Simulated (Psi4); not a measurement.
**UBLYP/def2-SVP run of SiCNCl2 (SMILES N#C[Si](Cl)Cl)**

Aim: the energy change on altering one bond length of SiCNCl2 at UBLYP/def2-SVP, from 2 runs. 

Program for the calculation: Psi4 1.11.

3 further runs of the same task are left out: 3 that didn't finish. Runs told in other sessions of the task aren't counted.

## 1. The molecule

The species is SiCNCl2 (5 atoms), meant as a doublet with charge 0. SMILES: `N#C[Si](Cl)Cl`. The shape is that of a PBE0-D4/def2-TZVP optimisation.

Bond lengths: N1–C2 1.153 Å, C2–Si3 1.837 Å, Si3–Cl4 2.030 Å, Si3–Cl5 2.030 Å. Angles: N1–C2–Si3 173.8°, C2–Si3–Cl4 108.0°, C2–Si3–Cl5 108.0°, Cl4–Si3–Cl5 112.0°.

## 2. The energy at UBLYP/def2-SVP

File ccl2nsi.dat:

```
memory 2200 mb

molecule {
  0 2
  N      1.201600    -1.321300     1.493500
  C      0.679800    -0.711000     0.665600
  Si    -0.019800     0.182100    -0.779800
  Cl    -1.952900    -0.397300    -0.997900
  Cl     0.141100     2.173800    -0.422800
  units angstrom
  symmetry c1
  no_reorient
  no_com
}

set basis def2-SVP
set reference uks
set puream true
set e_convergence 1e-09
set d_convergence 1e-08
set scf_type pk
set dft_radial_points 99
set dft_spherical_points 590
set maxiter 100

energy_value, wavefunction = energy("blyp", return_wfn=True)
oeprop(wavefunction, "LOWDIN_CHARGES", "QUADRUPOLE", "WIBERG_LOWDIN_INDICES")
```

The run is started by

```sh
psi4 -n 1 ccl2nsi.dat ccl2nsi.out
```

ccl2nsi.out:

```text
[...]
  Running in c1 symmetry.
[...]
  Nuclear repulsion =  295.386725315522369
[...]
  Multiplicity = 2
[...]
  Nalpha       = 31
  Nbeta        = 30
[...]
    Number of basis functions: 82
[...]
   @UKS iter   1: -1302.01383259157296    5.04848e-02   8.32934e-03 ADIIS/DIIS
[...]
   @UKS iter  14: -1302.30471729674287   -9.09495e-13   5.27113e-09 DIIS
[...]
   @S^2 Observed:                7.513600868E-01
[...]
    Orbital Energies [Eh]
    ---------------------
    Alpha Occupied:
       1A   -100.734795     2A   -100.734730     3A    -65.572417
       4A    -14.041189     5A     -9.960173     6A     -9.203035
       7A     -9.202986     8A     -7.039529     9A     -7.039525
      10A     -7.032503    11A     -7.032497    12A     -7.031717
      13A     -7.031715    14A     -5.157451    15A     -3.580712
      16A     -3.580631    17A     -3.578781    18A     -0.826420
      19A     -0.794576    20A     -0.771553    21A     -0.543519
      22A     -0.428451    23A     -0.397036    24A     -0.354161
      25A     -0.329642    26A     -0.329202    27A     -0.323111
      28A     -0.310392    29A     -0.307806    30A     -0.300800
      31A     -0.214251
[...]
  @UKS Final Energy: -1302.30471729674287
   => Energetics <=
    Nuclear Repulsion Energy =            295.3867253155223693
    One-Electron Energy =               -2384.1629092879243217
    Two-Electron Energy =                 876.1614937848561340
    DFT Exchange-Correlation Energy =     -89.6900271091970041
    Empirical Dispersion Energy =           0.0000000000000000
    VV10 Nonlocal Energy =                  0.0000000000000000
    Total Energy =                      -1302.3047172967428651
  UHF NO Occupations:
  HONO-2 :   29  A 1.9999190
  HONO-1 :   30  A 1.9995232
[...]
 Multipole Moments:
 ------------------------------------------------------------------------------------
     Multipole            Electronic (a.u.)      Nuclear  (a.u.)        Total (a.u.)
 ------------------------------------------------------------------------------------
 L = 1.  Multiply by 2.5417464519 to convert [e a0] to [Debye]
 Dipole X            :         34.7982502          -35.1258513           -0.3276010
 Dipole Y            :        -35.9041131           36.3485041            0.4443910
 Dipole Z            :         38.1742746          -38.9680424           -0.7937678
 Magnitude           :                                                    0.9668884
 L = 2.  Multiply by 1.3450342976 to convert [e a0^2] to [Debye ang]
 Quadrupole XX       :       -315.1097925          278.7520506          -36.3577419
 Quadrupole XY       :        -14.0521131           15.4989658            1.4468528
[...]
```

Run time: 8.4 s. Hardware: 1 thread of AMD EPYC 9R45 (Zen 5), shared host; peak memory 0.77 GiB.

## 3. The distorted shape: energy and gradient at UBLYP/def2-SVP

File calc.py:

```python
import psi4

psi4.set_memory('2200 MB')
psi4.set_num_threads(1)
psi4.core.set_output_file('psi4.out', False)

molecule = psi4.geometry("""
0 2
N      1.462505    -1.626456     1.907458
C      0.679800    -0.711000     0.665600
Si    -0.019800     0.182100    -0.779800
Cl    -1.952900    -0.397300    -0.997900
Cl     0.141100     2.173800    -0.422800
symmetry c1
""")

psi4.set_options({
    'basis': 'def2-SVP',
    'reference': 'uks',
    'puream': True,
    'e_convergence': 1e-09,
    'd_convergence': 1e-08,
    'scf_type': 'pk',
    'dft_radial_points': 99,
    'dft_spherical_points': 590,
    'maxiter': 100,
})

e, wfn = psi4.gradient('blyp', return_wfn=True)
psi4.oeprop(wfn, 'WIBERG_LOWDIN_INDICES', 'QUADRUPOLE', 'MULLIKEN_CHARGES', title='BLYP')
print('gradient / Eh bohr^-1')
print(e.np.round(6))
print(f'energy = {wfn.energy():.10f} Eh')
for k, v in sorted(psi4.core.scalar_variables().items()):
    print(f'{k:45s} {v:18.10f}')
```

The run is started by

```sh
python calc.py
```

psi4.out, shortened:

```text
[...]
  Running in c1 symmetry.
[...]
  Nuclear repulsion =  282.710157928675358
[...]
  Multiplicity = 2
[...]
  Nalpha       = 31
  Nbeta        = 30
[...]
    Number of basis functions: 82
[...]
   @UKS iter   1: -1301.86780914691144   -3.16596e-01   6.56936e-03 DIIS/ADIIS
[...]
   @UKS iter  22: -1302.10352808877337   -7.73070e-12   9.42079e-09 DIIS
[...]
   @S^2 Observed:                1.259198424E+00
[...]
  @UKS Final Energy: -1302.10352808877337
   => Energetics <=
    Nuclear Repulsion Energy =            282.7101579286753577
    One-Electron Energy =               -2358.8972357803172599
    Two-Electron Energy =                 863.5026301476635808
    DFT Exchange-Correlation Energy =     -89.4190803847952225
    Empirical Dispersion Energy =           0.0000000000000000
    VV10 Nonlocal Energy =                  0.0000000000000000
    Total Energy =                      -1302.1035280887733734
  UHF NO Occupations:
  HONO-2 :   29  A 1.9068842
  HONO-1 :   30  A 1.8249684
[...]
  -Total Gradient:
     Atom            X                  Y                   Z
    ------   -----------------  -----------------  -----------------
       1        0.077397612512    -0.092380738362     0.131095524232
       2       -0.074529781875     0.088692521248    -0.125052261946
       3       -0.020665748762     0.019525049108    -0.012069115822
       4        0.019899311981     0.005599846367     0.006039828854
       5       -0.002116730639    -0.021426066751    -0.000005721820
[...]
 Multipole Moments:
 ------------------------------------------------------------------------------------
     Multipole            Electronic (a.u.)      Nuclear  (a.u.)        Total (a.u.)
 ------------------------------------------------------------------------------------
 L = 1.  Multiply by 2.5417464519 to convert [e a0] to [Debye]
 Dipole X            :         -1.4136871            1.1381226           -0.2755645
[...]
  Mulliken Charges: (a.u.)
   Center  Symbol    Alpha    Beta     Spin     Total
       1     N     4.23950  2.84750  1.39200 -0.08700
       2     C     2.53935  3.57308 -1.03373 -0.11243
       3    SI     7.03447  6.50883  0.52564  0.45669
       4    CL     8.59333  8.53529  0.05804 -0.12863
       5    CL     8.59334  8.53529  0.05805 -0.12863
   Total alpha = 31.00000, Total beta = 30.00000, Total charge =  0.00000
  Wiberg Bond Indices using Orthogonal Lowdin Orbitals:
  Total Bond Index:
[...]
```

Standard output:

```text
gradient / Eh bohr^-1
[[ 7.73980e-02 -9.23810e-02  1.31096e-01]
 [-7.45300e-02  8.86930e-02 -1.25052e-01]
 [-2.06660e-02  1.95250e-02 -1.20690e-02]
 [ 1.98990e-02  5.60000e-03  6.04000e-03]
 [-2.11700e-03 -2.14260e-02 -6.00000e-06]]
energy = -1302.1035280888 Eh
CURRENT ENERGY                                  -1302.1035280888
CURRENT REFERENCE ENERGY                        -1302.1035280888
DD SOLVATION ENERGY                                 0.0000000000
DFT FUNCTIONAL TOTAL ENERGY                     -1302.1035280888
DFT TOTAL ENERGY                                -1302.1035280888
DFT VV10 ENERGY                                     0.0000000000
DFT XC ENERGY                                     -89.4190803848
GRID ELECTRONS ALPHA                               31.0000003772
GRID ELECTRONS BETA                                30.0000003662
GRID ELECTRONS TOTAL                               61.0000007434
NUCLEAR REPULSION ENERGY                          282.7101579287
ONE-ELECTRON ENERGY                             -2358.8972357803
PCM POLARIZATION ENERGY                             0.0000000000
PE ENERGY                                           0.0000000000
SCF ITERATION ENERGY                            -1302.1035280888
SCF ITERATIONS                                     22.0000000000
SCF TOTAL ENERGY                                -1302.1035280888
TWO-ELECTRON ENERGY                               863.5026301477
XC GRID RADIAL POINTS                              99.0000000000
XC GRID SPHERICAL POINTS                          590.0000000000
XC GRID TOTAL POINTS                           273889.0000000000
```

Wall time 14 s (1 thread of AMD EPYC 9R45 (Zen 5), shared host); peak memory 0.76 GiB.

## 4. Summary of results

Level: UBLYP/def2-SVP.

```
                                                         quantity           value
                                        first shape: total energy  -1302.30472 Eh
                                       first shape: dipole moment          2.46 D
                  first shape: HOMO energy (highest over α and β)        -5.83 eV
                   first shape: LUMO energy (lowest over α and β)        -4.53 eV
                                                first shape: ⟨S²⟩           0.751
                                    distorted shape: total energy  -1302.10353 Eh
                                   distorted shape: dipole moment          2.33 D
              distorted shape: HOMO energy (highest over α and β)        -5.93 eV
               distorted shape: LUMO energy (lowest over α and β)        -4.60 eV
                                            distorted shape: ⟨S²⟩           1.259
                        distorted shape: largest force on an atom      9.157 eV/Å
energy change with the N1–C2 bond stretched from 1.153 to 1.730 Å        5.475 eV
```

**Reading.** With the N1–C2 bond stretched from 1.153 to 1.730 Å the energy rises by 5.47 eV (126 kcal/mol). The first shape isn't relaxed at this level, so the change isn't measured from a minimum. With no_com the log's rotational constants are taken about the origin, not the centre of mass, so they aren't the molecule's. ⟨S²⟩ (distorted shape) is 1.26 where a pure doublet has 0.75: the reference is spin-contaminated.
